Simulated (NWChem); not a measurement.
Two isomers of C₄H₉NO, each optimised at B3LYP/6-31G* with NWChem. Flexible species stand in one conformer each, which need not be the lowest. Pople sets run with spherical d functions.

A: CC(=O)N(C)C
B: C1NCCOC1

### Question
Which is lower in energy, by how much, and how do their other properties compare?

### Answer
A is lower by 22.9 kcal/mol in electronic energy; with zero-point energies, B − A = 26.0 kcal/mol.
```tsv
	A	B
highest occupied level (eV)	-6.36	-6.04
orbital gap (eV)	7.28	8.29
dipole (D)	3.65	1.54
highest harmonic frequency (cm⁻¹)	3192	3505
zero-point energy (kcal/mol)	82.2	85.3
```
